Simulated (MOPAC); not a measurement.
# CH7InO (SMILES C[OH+][InH3-]) at AM1

Aim: the adiabatic ionisation energy of CH7InO at AM1, from 2 runs. 

Program for the calculation: MOPAC 23.2.5.

6 further runs of the same task are left out: 1 that didn't finish, 5 set aside as unsound or not needed.

## 1. Starting point

CH7InO has 10 atoms, charge 0, and is taken as a singlet. SMILES: `C[OH+][InH3-]`. All atoms were displaced at random from a relaxed shape. The run starts from this shape.

Bond lengths: C1–O2 1.439 Å, O2–In3 2.382 Å, C1–H4 1.091 Å, C1–H5 1.098 Å, C1–H6 1.121 Å, O2–H7 0.989 Å, In3–H8 1.741 Å, In3–H9 1.736 Å, In3–H10 1.729 Å. Some angles: C1–O2–In3 117.2°, C1–O2–H7 110.0°, In3–O2–H7 109.5°, O2–C1–H4 112.1°, O2–C1–H5 106.7°, O2–C1–H6 108.8°, O2–In3–H8 94.3°, O2–In3–H9 97.3°, O2–In3–H10 92.7°, H4–C1–H5 109.7°.

## 2. A geometry optimisation at AM1

Input file run.mop:

```
AM1 PRECISE GNORM=0.01 MULLIK DISP CYCLES=300 EF AUX(PRECISION=9) THREADS=1


C     -1.240413     0.673462    -0.478670
O      0.129923     0.842929    -0.075174
In     1.274050    -1.083682     0.733708
H     -1.338907    -0.017681    -1.316628
H     -1.779168     0.277472     0.392439
H     -1.665459     1.676397    -0.744775
H      0.650121     1.251095    -0.810350
H      0.549446    -2.160806    -0.426418
H      0.609707    -1.076261     2.337789
H      2.827808    -0.400161     0.406601
```

On the command line:

```sh
mopac run.mop
```

run.out:

```text
MOPAC v23.2.5
AM1 CALCULATION RESULTS
[...]
 *  GNORM      - EXIT WHEN GRADIENT NORM DROPS BELOW 0.010
[...]
           Empirical Formula: C H7 O In  =    10 atoms
      MOLECULAR POINT GROUP   :   C1
[...]
 CYCLE:     1 TIME:   0.004 TIME LEFT:  2.00D  GRAD.:    60.025 HEAT: -24.37149
[...]
 CYCLE:    83 TIME:   0.000 TIME LEFT:  2.00D  GRAD.:     0.007 HEAT: -27.82661
[...]
     SCF FIELD WAS ACHIEVED
[...]
                              SUM =        -27.82661 KCAL/MOL = FINAL HEAT OF FORMATION
          TOTAL ENERGY            =       -598.85098 EV
          ELECTRONIC ENERGY       =      -1596.08731 EV
          CORE-CORE REPULSION     =        997.23633 EV
          COSMO AREA              =        115.34 SQUARE ANGSTROMS
          COSMO VOLUME            =        100.59 CUBIC ANGSTROMS
          GRADIENT NORM           =          0.00717          =       0.00227 PER ATOM
          IONIZATION POTENTIAL    =         10.361672 EV
          HOMO LUMO ENERGIES (EV) =        -10.362 -1.086
          NO. OF FILLED LEVELS    =         10
          MOLECULAR WEIGHT        =        149.8857         POINT GROUP:  C1
[...]
                             CARTESIAN COORDINATES
   1    C       -1.237388422     0.680211140    -0.416693534
   2    O        0.133634640     0.960935426    -0.143991464
   3   In        1.271831875    -1.109864283     0.730497393
   4    H       -1.333882772    -0.191346146    -1.110963953
   5    H       -1.687346695     0.447792903     0.583193097
   6    H       -1.713598535     1.590199352    -0.860324294
   7    H        0.571310720     1.156787222    -0.985365584
   8    H        0.752132137    -2.065909863    -0.552059214
   9    H        0.474516491    -1.211084006     2.206531224
  10    H        2.788862365    -0.390394175     0.652150679
           Empirical Formula: C H7 O In  =    10 atoms
[...]
              NET ATOMIC CHARGES AND DIPOLE CONTRIBUTIONS
  ATOM NO.   TYPE          CHARGE      No. of ELECS.   s-Pop       p-Pop
    1          C          -0.087908        4.0879     1.24620     2.84171
    2          O          -0.253949        6.2539     1.83250     4.42145
    3         In          -0.241459        3.2415     1.32575     1.91571
    4          H           0.086860        0.9131     0.91314
    5          H           0.125003        0.8750     0.87500
    6          H           0.079707        0.9203     0.92029
    7          H           0.233269        0.7667     0.76673
    8          H           0.003783        0.9962     0.99622
    9          H           0.029779        0.9702     0.97022
   10          H           0.024914        0.9751     0.97509
 DIPOLE           X         Y         Z       TOTAL
 POINT-CHG.    -2.286     1.664    -1.659     3.278
 HYBRID        -0.187     0.447    -0.772     0.911
 SUM           -2.472     2.111    -2.431     4.059
[...]
 * JOB ENDED NORMALLY *
[...]
```

Run time: 0.24 s. Hardware: 1 thread of Arm Neoverse N1, shared host.

The path in brief:

```csv
step,energy from the first frame kept (eV),largest force (eV/Å)
0,0.0000,1.2070
4,-0.1116,0.8142
8,-0.1368,0.1475
12,-0.1448,0.0872
16,-0.1468,0.0378
20,-0.1475,0.0363
24,-0.1484,0.0389
28,-0.1488,0.0131
32,-0.1490,0.0124
36,-0.1491,0.0059
40,-0.1492,0.0052
44,-0.1492,0.0036
48,-0.1492,0.0087
52,-0.1493,0.0061
56,-0.1493,0.0035
60,-0.1494,0.0050
64,-0.1495,0.0067
68,-0.1497,0.0146
72,-0.1498,0.0042
76,-0.1498,0.0048
80,-0.1498,0.0007
82,-0.1498,0.0002
```

After the run. Bond lengths: C1–O2 1.426 Å, C1–H4 1.118 Å, C1–H5 1.121 Å, C1–H6 1.119 Å, O2–H7 0.968 Å, In3–H8 1.682 Å, In3–H9 1.681 Å, In3–H10 1.681 Å. Angles: C1–O2–H7 108.0°, O2–C1–H4 110.8°, O2–C1–H5 104.8°, O2–C1–H6 109.0°, H4–C1–H5 110.9°, H4–C1–H6 110.5°, H5–C1–H6 110.6°, H8–In3–H9 119.3°, H8–In3–H10 119.1°, H9–In3–H10 119.7°.

## 3. The doublet cation: a geometry optimisation at AM1

Input file ch7ino.mop:

```
DOUBLET DISP UHF GNORM=0.05 CHARGE=1 CYCLES=300 AM1 AUX(PRECISION=6) THREADS=1
CH7InO

C     -1.237388 +1     0.680211 +1    -0.416694 +1
O      0.133635 +1     0.960935 +1    -0.143991 +1
In     1.271832 +1    -1.109864 +1     0.730497 +1
H     -1.333883 +1    -0.191346 +1    -1.110964 +1
H     -1.687347 +1     0.447793 +1     0.583193 +1
H     -1.713599 +1     1.590199 +1    -0.860324 +1
H      0.571311 +1     1.156787 +1    -0.985366 +1
H      0.752132 +1    -2.065910 +1    -0.552059 +1
H      0.474516 +1    -1.211084 +1     2.206531 +1
H      2.788862 +1    -0.390394 +1     0.652151 +1
```

On the command line:

```sh
mopac ch7ino.mop
```

ch7ino.out, shortened:

```text
MOPAC v23.2.5
AM1 CALCULATION RESULTS
[...]
 *  GNORM      - EXIT WHEN GRADIENT NORM DROPS BELOW 0.050
[...]
           Empirical Formula: C H7 O In  =    10 atoms
      MOLECULAR POINT GROUP   :   C1
[...]
 CYCLE:     1 TIME:   0.008 TIME LEFT:  2.00D  GRAD.:    63.036 HEAT:  202.2861
[...]
 CYCLE:   200 TIME:   0.004 TIME LEFT:  2.00D  GRAD.:     0.046 HEAT:  179.9040
[...]
     SCF FIELD WAS ACHIEVED
[...]
                              SUM =        179.90396 KCAL/MOL = FINAL HEAT OF FORMATION
          TOTAL ENERGY            =       -589.84293 EV
          ELECTRONIC ENERGY       =      -1582.92693 EV
          CORE-CORE REPULSION     =        993.08400 EV
          COSMO AREA              =        117.46 SQUARE ANGSTROMS
          COSMO VOLUME            =        101.07 CUBIC ANGSTROMS
          GRADIENT NORM           =          0.04604          =       0.01456 PER ATOM
          IONIZATION POTENTIAL    =         15.006319 EV
          ALPHA SOMO LUMO (EV)    =        -15.006 -5.885
          BETA  SOMO LUMO (EV)    =        -16.453 -7.071
          NO. OF ALPHA ELECTRONS  =         10
          NO. OF BETA  ELECTRONS  =          9
          MOLECULAR WEIGHT        =        149.8857         POINT GROUP:  C1
[...]
                             CARTESIAN COORDINATES
[...]
              NET ATOMIC CHARGES AND DIPOLE CONTRIBUTIONS
  ATOM NO.   TYPE          CHARGE      No. of ELECS.   s-Pop       p-Pop
    1          C          -0.061258        4.0613     1.25348     2.80777
    2          O          -0.366482        6.3665     1.79146     4.57503
    3         In           0.531970        2.4680     1.33569     1.13234
    4          H           0.108928        0.8911     0.89107
    5          H           0.121228        0.8788     0.87877
    6          H           0.119847        0.8802     0.88015
    7          H           0.280436        0.7196     0.71956
    8          H           0.126359        0.8736     0.87364
    9          H           0.071523        0.9285     0.92848
   10          H           0.067450        0.9325     0.93255
 DIPOLE           X         Y         Z       TOTAL
 POINT-CHG.    -0.932     0.763    -0.792     1.442
 HYBRID         0.290     1.487    -0.119     1.519
 SUM           -0.642     2.250    -0.911     2.511
[...]
                    (S**2)  =    0.790172
[...]
 * JOB ENDED NORMALLY *
[...]
```

Wall time 0.57 s (1 thread of Arm Neoverse N1, shared host).

The path in brief:

```csv
step,energy from the first frame kept (eV),largest force (eV/Å)
0,0.0000,2.0646
8,-0.6967,0.6218
16,-0.8783,0.2848
24,-0.9212,0.1122
32,-0.9275,0.0882
40,-0.9320,0.0324
48,-0.9325,0.0259
56,-0.9335,0.0099
64,-0.9337,0.0508
72,-0.9340,0.0097
80,-0.9360,0.1665
88,-0.9374,0.0094
96,-0.9376,0.0062
104,-0.9379,0.0060
112,-0.9380,0.0064
120,-0.9410,0.1787
128,-0.9495,0.0771
136,-0.9585,0.2362
144,-0.9667,0.1196
152,-0.9690,0.0624
160,-0.9701,0.0443
168,-0.9705,0.0120
176,-0.9706,0.0061
184,-0.9705,0.0144
192,-0.9702,0.0865
199,-0.9706,0.0014
```

After the run. Bond lengths: C1–O2 1.434 Å, O2–In3 2.380 Å, C1–H4 1.119 Å, C1–H5 1.120 Å, C1–H6 1.119 Å, O2–H7 0.967 Å, In3–H8 1.668 Å, In3–H9 1.768 Å, In3–H10 1.763 Å. Some angles: C1–O2–In3 124.6°, C1–O2–H7 109.3°, In3–O2–H7 123.9°, O2–C1–H4 109.0°, O2–C1–H5 105.2°, O2–C1–H6 108.7°, O2–In3–H8 103.0°, O2–In3–H9 92.4°, O2–In3–H10 93.7°, H4–C1–H5 111.5°.

## 4. Results

At AM1:

| quantity | value |
| --- | --- |
| run 1, AM1: total energy at the end | -22.00737 Eh |
| run 1, AM1: dipole moment | 4.06 D |
| run 1, AM1: HOMO energy | -10.36 eV |
| run 1, AM1: LUMO energy | -1.09 eV |
| run 1, AM1: HOMO–LUMO gap | 9.28 eV |
| run 1, AM1: heat of formation | -27.8 kcal/mol |
| doublet cation: total energy at the end | -21.67633 Eh |
| doublet cation: HOMO energy (over α and β) | -15.01 eV |
| doublet cation: LUMO energy (over α and β) | -7.07 eV |
| doublet cation: heat of formation | 179.9 kcal/mol |
| doublet cation: ⟨S²⟩ | 0.790 |
| adiabatic ionisation energy (to the doublet cation, no zero-point term) | 9.008 eV |

The adiabatic ionisation energy (to the doublet cation, no zero-point term) is 9.01 eV (208 kcal/mol). The optimisation (run 1, AM1) took 82 steps and changed the energy by -0.150 eV. Mulliken charges (run 1, AM1) run from -0.32 on O2 to +0.27 on H7. The optimisation (doublet cation) took 199 steps and changed the energy by -0.971 eV.
